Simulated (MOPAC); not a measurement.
# C3H9ClSi (SMILES CC(C)[SiH2]Cl): PM6-D3H4

What is the adiabatic ionisation energy of C3H9ClSi at PM6-D3H4? 

The calculation is run with MOPAC 23.2.5.

17 further runs of the same task are left out: 17 set aside as unsound or not needed.

**1. The system as given**

C3H9ClSi: 14 atoms, total charge 0, spin state singlet. As SMILES, `CC(C)[SiH2]Cl`. All atoms were displaced at random from a relaxed shape. The run starts from this shape.

Bond lengths: C1–C2 1.538 Å, C2–C3 1.523 Å, C2–Si4 1.878 Å, Si4–Cl5 2.067 Å, C1–H6 1.099 Å, C1–H7 1.084 Å, C1–H8 1.086 Å, C2–H9 1.082 Å, C3–H10 1.100 Å, C3–H11 1.068 Å, C3–H12 1.109 Å, Si4–H13 1.465 Å, Si4–H14 1.483 Å. Some angles: C1–C2–C3 111.7°, C1–C2–Si4 111.3°, C3–C2–Si4 111.4°, C2–Si4–Cl5 109.6°, C1–C2–H9 108.2°, C3–C2–H9 108.4°, Si4–C2–H9 105.4°, C2–C1–H6 111.1°, C2–C1–H7 111.1°, C2–C1–H8 110.5°.

**2. A structure relaxation at PM6-D3H4**

run.mop

```
PM6-D3H4 PRECISE CYCLES=300 SINGLET DISP BONDS GNORM=0.05 AUX(PRECISION=6) T=10M THREADS=1
C3H9ClSi

C      0.088176     1.001281    -1.147006
C     -0.462244     0.172632     0.025527
C     -0.746259    -1.266051    -0.384758
Si     0.682706     0.247340     1.512231
Cl     2.515415    -0.571765     1.018595
H      0.243154     2.048446    -0.852766
H      1.026323     0.593662    -1.506117
H     -0.616879     1.005784    -1.973619
H     -1.389095     0.624311     0.352845
H      0.157656    -1.779915    -0.743022
H     -1.176319    -1.844902     0.402838
H     -1.458352    -1.281985    -1.235307
H      0.949139     1.628621     1.922275
H      0.128142    -0.541826     2.639353
```

Launch:

```console
$ mopac run.mop
```

run.out:

```text
MOPAC v23.2.5
PM6-D3H4 CALCULATION RESULTS

 *  PM6-D3H4   - CORRECT DISPERSION AND HYDROGEN BOND TERMS USING THE D3H4 METHOD
 *  SINGLET    - SPIN STATE DEFINED AS A SINGLET
 *  PRECISE    - TIGHTER CRITERIA TO BE USED
 *  THREADS=1  - MULTI-THREADING NOT USED
 *  CYCLES=    - DO A MAXIMUM OF 300 STEPS
 *  GNORM      - EXIT WHEN GRADIENT NORM DROPS BELOW 0.050
 *  AUX        - OUTPUT AUXILIARY INFORMATION
 *  DISP       - PRINT DISPERSION AND HYDROGEN BOND ENERGIES
 *  BONDS      - FINAL BOND-ORDER MATRIX TO BE PRINTED
PM6-D3H4 PRECISE CYCLES=300 SINGLET DISP BONDS GNORM=0.05 AUX(PRECISION=6) T=10M THREADS=1
 C3H9ClSi

   ATOM   CHEMICAL          X               Y               Z
  NUMBER   SYMBOL      (ANGSTROMS)     (ANGSTROMS)     (ANGSTROMS)

     1       C          0.08817600  *   1.00128100  *  -1.14700600  *
     2       C         -0.46224400  *   0.17263200  *   0.02552700  *
     3       C         -0.74625900  *  -1.26605100  *  -0.38475800  *
     4      Si          0.68270600  *   0.24734000  *   1.51223100  *
     5      Cl          2.51541500  *  -0.57176500  *   1.01859500  *
     6       H          0.24315400  *   2.04844600  *  -0.85276600  *
     7       H          1.02632300  *   0.59366200  *  -1.50611700  *
     8       H         -0.61687900  *   1.00578400  *  -1.97361900  *
     9       H         -1.38909500  *   0.62431100  *   0.35284500  *
    10       H          0.15765600  *  -1.77991500  *  -0.74302200  *
    11       H         -1.17631900  *  -1.84490200  *   0.40283800  *
    12       H         -1.45835200  *  -1.28198500  *  -1.23530700  *
    13       H          0.94913900  *   1.62862100  *   1.92227500  *
    14       H          0.12814200  *  -0.54182600  *   2.63935300  *

          CARTESIAN COORDINATES

    NO.       ATOM           X           Y           Z

     1         C          0.0882      1.0013     -1.1470
     2         C         -0.4622      0.1726      0.0255
     3         C         -0.7463     -1.2661     -0.3848
     4        Si          0.6827      0.2473      1.5122
     5        Cl          2.5154     -0.5718      1.0186
     6         H          0.2432      2.0484     -0.8528
     7         H          1.0263      0.5937     -1.5061
     8         H         -0.6169      1.0058     -1.9736
     9         H         -1.3891      0.6243      0.3528
    10         H          0.1577     -1.7799     -0.7430
    11         H         -1.1763     -1.8449      0.4028
    12         H         -1.4584     -1.2820     -1.2353
    13         H          0.9491      1.6286      1.9223
    14         H          0.1281     -0.5418      2.6394

           Empirical Formula: C3 H9 Si Cl  =    14 atoms

      MOLECULAR POINT GROUP   :   C1

 SINGLET STATE CALCULATION

      RHF CALCULATION, NO. OF DOUBLY OCCUPIED LEVELS = 16

          Geometry optimization using EF

          DIAGONAL MATRIX USED AS START HESSIAN

 CYCLE:     1 TIME:   0.016 TIME LEFT: 10.00M  GRAD.:    66.808 HEAT: -44.54793
 CYCLE:     2 TIME:   0.016 TIME LEFT: 10.00M  GRAD.:    43.789 HEAT: -46.32231
 CYCLE:     3 TIME:   0.016 TIME LEFT: 10.00M  GRAD.:    18.917 HEAT: -46.99830
 CYCLE:     4 TIME:   0.012 TIME LEFT: 10.00M  GRAD.:    11.830 HEAT: -47.15925
 CYCLE:     5 TIME:   0.016 TIME LEFT: 10.00M  GRAD.:     9.388 HEAT: -47.21962
 CYCLE:     6 TIME:   0.008 TIME LEFT: 10.00M  GRAD.:    11.704 HEAT: -47.25298
 CYCLE:     7 TIME:   0.008 TIME LEFT: 10.00M  GRAD.:     5.951 HEAT: -47.32265
 CYCLE:     8 TIME:   0.008 TIME LEFT: 10.00M  GRAD.:     3.866 HEAT: -47.34843
 CYCLE:     9 TIME:   0.008 TIME LEFT: 10.00M  GRAD.:     5.075 HEAT: -47.35731
 CYCLE:    10 TIME:   0.004 TIME LEFT: 10.00M  GRAD.:     5.523 HEAT: -47.36206
 CYCLE:    11 TIME:   0.008 TIME LEFT: 10.00M  GRAD.:     2.198 HEAT: -47.37750
 CYCLE:    12 TIME:   0.008 TIME LEFT: 10.00M  GRAD.:     1.608 HEAT: -47.38224
 CYCLE:    13 TIME:   0.008 TIME LEFT: 10.00M  GRAD.:     2.020 HEAT: -47.38891
 CYCLE:    14 TIME:   0.008 TIME LEFT: 10.00M  GRAD.:     2.810 HEAT: -47.39590
 CYCLE:    15 TIME:   0.008 TIME LEFT: 10.00M  GRAD.:     2.072 HEAT: -47.40264
 CYCLE:    16 TIME:   0.008 TIME LEFT: 10.00M  GRAD.:     1.905 HEAT: -47.41005
 CYCLE:    17 TIME:   0.008 TIME LEFT: 10.00M  GRAD.:     2.448 HEAT: -47.41573
 CYCLE:    18 TIME:   0.008 TIME LEFT: 10.00M  GRAD.:     1.756 HEAT: -47.42208
 CYCLE:    19 TIME:   0.008 TIME LEFT: 10.00M  GRAD.:     1.259 HEAT: -47.42943
 CYCLE:    20 TIME:   0.008 TIME LEFT: 10.00M  GRAD.:     0.901 HEAT: -47.43222
 CYCLE:    21 TIME:   0.008 TIME LEFT: 10.00M  GRAD.:     0.767 HEAT: -47.43327
 CYCLE:    22 TIME:   0.008 TIME LEFT: 10.00M  GRAD.:     0.695 HEAT: -47.43436
 CYCLE:    23 TIME:   0.008 TIME LEFT: 10.00M  GRAD.:     0.684 HEAT: -47.43547
 CYCLE:    24 TIME:   0.008 TIME LEFT: 10.00M  GRAD.:     0.647 HEAT: -47.43651
 CYCLE:    25 TIME:   0.008 TIME LEFT: 10.00M  GRAD.:     0.582 HEAT: -47.43759
 CYCLE:    26 TIME:   0.008 TIME LEFT: 10.00M  GRAD.:     0.510 HEAT: -47.43858
 CYCLE:    27 TIME:   0.008 TIME LEFT: 10.00M  GRAD.:     0.365 HEAT: -47.43920
 CYCLE:    28 TIME:   0.008 TIME LEFT: 10.00M  GRAD.:     0.296 HEAT: -47.43948
 CYCLE:    29 TIME:   0.008 TIME LEFT: 10.00M  GRAD.:     0.310 HEAT: -47.43964
 CYCLE:    30 TIME:   0.008 TIME LEFT: 10.00M  GRAD.:     0.366 HEAT: -47.43986
 CYCLE:    31 TIME:   0.008 TIME LEFT: 10.00M  GRAD.:     0.453 HEAT: -47.44024
 CYCLE:    32 TIME:   0.008 TIME LEFT: 10.00M  GRAD.:     0.604 HEAT: -47.44106
 CYCLE:    33 TIME:   0.008 TIME LEFT: 10.00M  GRAD.:     0.560 HEAT: -47.44178
 CYCLE:    34 TIME:   0.008 TIME LEFT: 10.00M  GRAD.:     0.487 HEAT: -47.44310
 CYCLE:    35 TIME:   0.008 TIME LEFT:  9.99M  GRAD.:     0.374 HEAT: -47.44346
 CYCLE:    36 TIME:   0.008 TIME LEFT:  9.99M  GRAD.:     0.382 HEAT: -47.44407
 CYCLE:    37 TIME:   0.008 TIME LEFT:  9.99M  GRAD.:     0.345 HEAT: -47.44437
 CYCLE:    38 TIME:   0.008 TIME LEFT:  9.99M  GRAD.:     0.288 HEAT: -47.44486
 CYCLE:    39 TIME:   0.008 TIME LEFT:  9.99M  GRAD.:     0.194 HEAT: -47.44531
 CYCLE:    40 TIME:   0.008 TIME LEFT:  9.99M  GRAD.:     0.121 HEAT: -47.44542
 CYCLE:    41 TIME:   0.008 TIME LEFT:  9.99M  GRAD.:     0.088 HEAT: -47.44547
 CYCLE:    42 TIME:   0.008 TIME LEFT:  9.99M  GRAD.:     0.079 HEAT: -47.44550
 CYCLE:    43 TIME:   0.008 TIME LEFT:  9.99M  GRAD.:     0.056 HEAT: -47.44551
 CYCLE:    44 TIME:   0.008 TIME LEFT:  9.99M  GRAD.:     0.076 HEAT: -47.44551
 CYCLE:    45 TIME:   0.008 TIME LEFT:  9.99M  GRAD.:     0.040 HEAT: -47.44552

     GRADIENT =  0.04019 IS LESS THAN CUTOFF =  0.05000

 -------------------------------------------------------------------------------
 PM6-D3H4 PRECISE CYCLES=300 SINGLET DISP BONDS GNORM=0.05 AUX(PRECISION=6) T=10M THREADS=1
 C3H9ClSi

     GEOMETRY OPTIMISED USING EIGENVECTOR FOLLOWING (EF).
     SCF FIELD WAS ACHIEVED

                              PM6-D3H4 CALCULATION

          FINAL HEAT OF FORMATION =        -47.44552 KCAL/MOL =    -198.51207 KJ/MOL

          TOTAL ENERGY            =     -18889.23965 KCAL/MOL = ELECTRONIC ENERGY + CORE-CORE REPULSION
          ENERGY OF ATOMS         =      18833.27385 KCAL/MOL
                              SUM =        -55.96580 KCAL/MOL
          DISPERSION ENERGY       =         -1.68411 KCAL/MOL
          H - H CORRECTION ENERGY =         10.20438 KCAL/MOL
                              SUM =        -47.44552 KCAL/MOL = FINAL HEAT OF FORMATION

          TOTAL ENERGY            =       -819.11496 EV
          ELECTRONIC ENERGY       =      -3111.55821 EV
          CORE-CORE REPULSION     =       2292.44326 EV
          COSMO AREA              =        145.95 SQUARE ANGSTROMS
          COSMO VOLUME            =        145.50 CUBIC ANGSTROMS

          GRADIENT NORM           =          0.04019          =       0.01074 PER ATOM
          IONIZATION POTENTIAL    =          9.935505 EV
          HOMO LUMO ENERGIES (EV) =         -9.936 -0.371
          NO. OF FILLED LEVELS    =         16
          MOLECULAR WEIGHT        =        108.6426         POINT GROUP:  Cs

          MOLECULAR DIMENSIONS (Angstroms)

            Atom       Atom       Distance
            H    13    H    12     4.90279
            H     6    H    14     4.27973
           Cl     5    H     9     3.74826

          SCF CALCULATIONS        =         50

          WALL-CLOCK TIME         =      0.395 SECONDS
          COMPUTATION TIME        =      0.348 SECONDS

   ATOM   CHEMICAL          X               Y               Z
  NUMBER   SYMBOL      (ANGSTROMS)     (ANGSTROMS)     (ANGSTROMS)

     1       C          0.06011973  *   1.01041005  *  -1.16264492  *
     2       C         -0.45214127  *   0.17149568  *   0.01804635  *
     3       C         -0.76799949  *  -1.26770566  *  -0.41672489  *
     4      Si          0.70036751  *   0.23716136  *   1.49385513  *
     5      Cl          2.56557555  *  -0.57879569  *   1.08569937  *
     6       H          0.25920061  *   2.06203211  *  -0.85251851  *
     7       H          0.99770765  *   0.57116144  *  -1.57774366  *
     8       H         -0.70724188  *   1.02130278  *  -1.97097932  *
     9       H         -1.41134678  *   0.64502524  *   0.39974872  *
    10       H          0.14678183  *  -1.76600816  *  -0.81567959  *
    11       H         -1.16490864  *  -1.86730098  *   0.43454703  *
    12       H         -1.53634419  *  -1.25155591  *  -1.22407636  *
    13       H          0.90777000  *   1.63590457  *   1.89461338  *
    14       H          0.11845114  *  -0.52481589  *   2.60774638  *

                             CARTESIAN COORDINATES

   1    C        0.060119731     1.010410045    -1.162644917
   2    C       -0.452141268     0.171495682     0.018046347
   3    C       -0.767999487    -1.267705656    -0.416724892
   4   Si        0.700367508     0.237161360     1.493855127
   5   Cl        2.565575548    -0.578795694     1.085699373
   6    H        0.259200605     2.062032109    -0.852518508
   7    H        0.997707645     0.571161439    -1.577743660
   8    H       -0.707241877     1.021302777    -1.970979322
   9    H       -1.411346782     0.645025237     0.399748719
  10    H        0.146781826    -1.766008163    -0.815679591
  11    H       -1.164908642    -1.867300978     0.434547027
  12    H       -1.536344187    -1.251555908    -1.224076365
  13    H        0.907770004     1.635904572     1.894613384
  14    H        0.118451144    -0.524815889     2.607746382

           Empirical Formula: C3 H9 Si Cl  =    14 atoms

      MOLECULAR POINT GROUP   :   Cs

                  EIGENVALUES
 -27.97163 -26.19173 -23.90731 -20.35653 -17.71811 -15.44048 -14.53059 -14.00867
 -13.16702 -12.69420 -12.27131 -12.06628 -11.81454 -11.56691 -10.75773  -9.93551
  -0.37121   0.58582   1.27042   1.33969   1.35196   1.69650   3.40590   4.25186
   4.26750   4.55234   4.67224   5.68493   5.81487   5.84755   5.89746   6.11483
   6.60487   6.73104  89.92228  90.04288  90.05376  90.44802  90.44837

              NET ATOMIC CHARGES AND DIPOLE CONTRIBUTIONS

  ATOM NO.   TYPE          CHARGE      No. of ELECS.   s-Pop       p-Pop       d-Pop
    1          C          -0.426748        4.4267     1.08584     3.34091
    2          C          -0.325648        4.3256     1.08840     3.23725
    3          C          -0.426698        4.4267     1.08584     3.34085
    4         Si           0.390034        3.6100     1.18339     1.70575     0.72082
    5         Cl          -0.251087        7.2511     1.99391     5.25512     0.00206
    6          H           0.143982        0.8560     0.85602
    7          H           0.152433        0.8476     0.84757
    8          H           0.145134        0.8549     0.85487
    9          H           0.156385        0.8436     0.84361
   10          H           0.152441        0.8476     0.84756
   11          H           0.143987        0.8560     0.85601
   12          H           0.145080        0.8549     0.85492
   13          H           0.000347        0.9997     0.99965
   14          H           0.000357        0.9996     0.99964
 DIPOLE           X         Y         Z       TOTAL
 POINT-CHG.    -2.035     0.987     0.738     2.379
 HYBRID         0.127    -0.389    -1.038     1.116
 SUM           -1.907     0.598    -0.301     2.021

          ATOMIC ORBITAL ELECTRON POPULATIONS

     Atom    s        px        py        pz      x^2-y^2     xz        z^2       yz        xy
    1  C   1.08584   1.15197   1.11300   1.07594
    2  C   1.08840   1.15999   0.98825   1.08900
    3  C   1.08584   1.15778   1.03734   1.14573
    4 Si   1.18339   0.44441   0.66726   0.59409   0.18351   0.19578   0.11520   0.13616   0.09018
    5 Cl   1.99391   1.53415   1.83782   1.88315   0.00059   0.00049   0.00027   0.00011   0.00060
    6  H   0.85602
    7  H   0.84757
    8  H   0.85487
    9  H   0.84361
   10  H   0.84756
   11  H   0.85601
   12  H   0.85492
   13  H   0.99965
   14  H   0.99964

          BONDING CONTRIBUTION OF EACH M.O.

  1.9936  0.1299  2.0130  1.8730  1.7214  1.9539  1.8769  1.9751  1.8938  1.6559
  1.2351  2.0132  1.8489  0.7063  1.2351  1.8234 -0.8722 -0.4144 -0.4053 -0.1710
 -0.7518 -0.7406 -1.5798 -1.9063 -1.7679 -1.8064 -1.8840 -1.9262 -1.9647 -1.9621
 -1.9638 -1.9539 -1.9418 -1.9298 -0.0039 -0.0010 -0.0011 -0.0002 -0.0002

            (VALENCIES)   BOND ORDERS

     1  C     (3.936)     2  C 0.986     8  H 0.971     6  H 0.970     7  H 0.970     4 Si 0.027

     2  C     (3.924)     1  C 0.986     3  C 0.986     4 Si 0.981     9  H 0.921     5 Cl 0.022    14  H 0.014
                         13  H 0.014

     3  C     (3.936)     2  C 0.986    12  H 0.971    11  H 0.970    10  H 0.970     4 Si 0.027

     4 Si     (4.133)     5 Cl 1.119     2  C 0.981    13  H 0.959    14  H 0.959     9  H 0.042     1  C 0.027
                          3  C 0.027

     5 Cl     (1.174)     4 Si 1.119     2  C 0.022    13  H 0.014    14  H 0.014

     6  H     (0.979)     1  C 0.970

     7  H     (0.977)     1  C 0.970

     8  H     (0.979)     1  C 0.971

     9  H     (0.976)     2  C 0.921     4 Si 0.042

    10  H     (0.977)     3  C 0.970

    11  H     (0.979)     3  C 0.970

    12  H     (0.979)     3  C 0.971

    13  H     (1.000)     4 Si 0.959     5 Cl 0.014     2  C 0.014    14  H 0.010

    14  H     (1.000)     4 Si 0.959     5 Cl 0.014     2  C 0.014    13  H 0.010

 *                    *
 * JOB ENDED NORMALLY *
 *                    *

 TOTAL JOB TIME:             0.40 SECONDS

 == MOPAC DONE ==
```

Wall time 0.42 s (1 thread of Intel Xeon Platinum 8259CL at 2.50GHz (Skylake/Cascade Lake), shared host).

The path in brief:

| step | energy from the first frame kept (eV) | largest force (eV/Å) |
| --- | --- | --- |
| 0 | 0.0000 | 1.3611 |
| 2 | -0.1063 | 0.4750 |
| 4 | -0.1159 | 0.1682 |
| 6 | -0.1203 | 0.1283 |
| 8 | -0.1218 | 0.1142 |
| 10 | -0.1227 | 0.0392 |
| 12 | -0.1232 | 0.0411 |
| 14 | -0.1238 | 0.0433 |
| 16 | -0.1244 | 0.0586 |
| 18 | -0.1250 | 0.0238 |
| 20 | -0.1251 | 0.0156 |
| 22 | -0.1252 | 0.0123 |
| 24 | -0.1253 | 0.0115 |
| 26 | -0.1254 | 0.0068 |
| 28 | -0.1254 | 0.0081 |
| 30 | -0.1254 | 0.0093 |
| 32 | -0.1255 | 0.0119 |
| 34 | -0.1256 | 0.0067 |
| 36 | -0.1256 | 0.0065 |
| 38 | -0.1256 | 0.0045 |
| 40 | -0.1256 | 0.0021 |
| 42 | -0.1257 | 0.0010 |
| 44 | -0.1257 | 0.0009 |

After the run. Bond lengths: C1–C2 1.536 Å, C2–C3 1.536 Å, C2–Si4 1.874 Å, Si4–Cl5 2.076 Å, C1–H6 1.114 Å, C1–H7 1.115 Å, C1–H8 1.115 Å, C2–H9 1.136 Å, C3–H10 1.115 Å, C3–H11 1.114 Å, C3–H12 1.115 Å, Si4–H13 1.470 Å, Si4–H14 1.470 Å. Some angles: C1–C2–C3 111.3°, C1–C2–Si4 112.4°, C3–C2–Si4 112.5°, C2–Si4–Cl5 112.6°, C1–C2–H9 108.2°, C3–C2–H9 108.2°, Si4–C2–H9 103.9°, C2–C1–H6 111.2°, C2–C1–H7 110.6°, C2–C1–H8 109.5°.

[end of part 1 of 2]
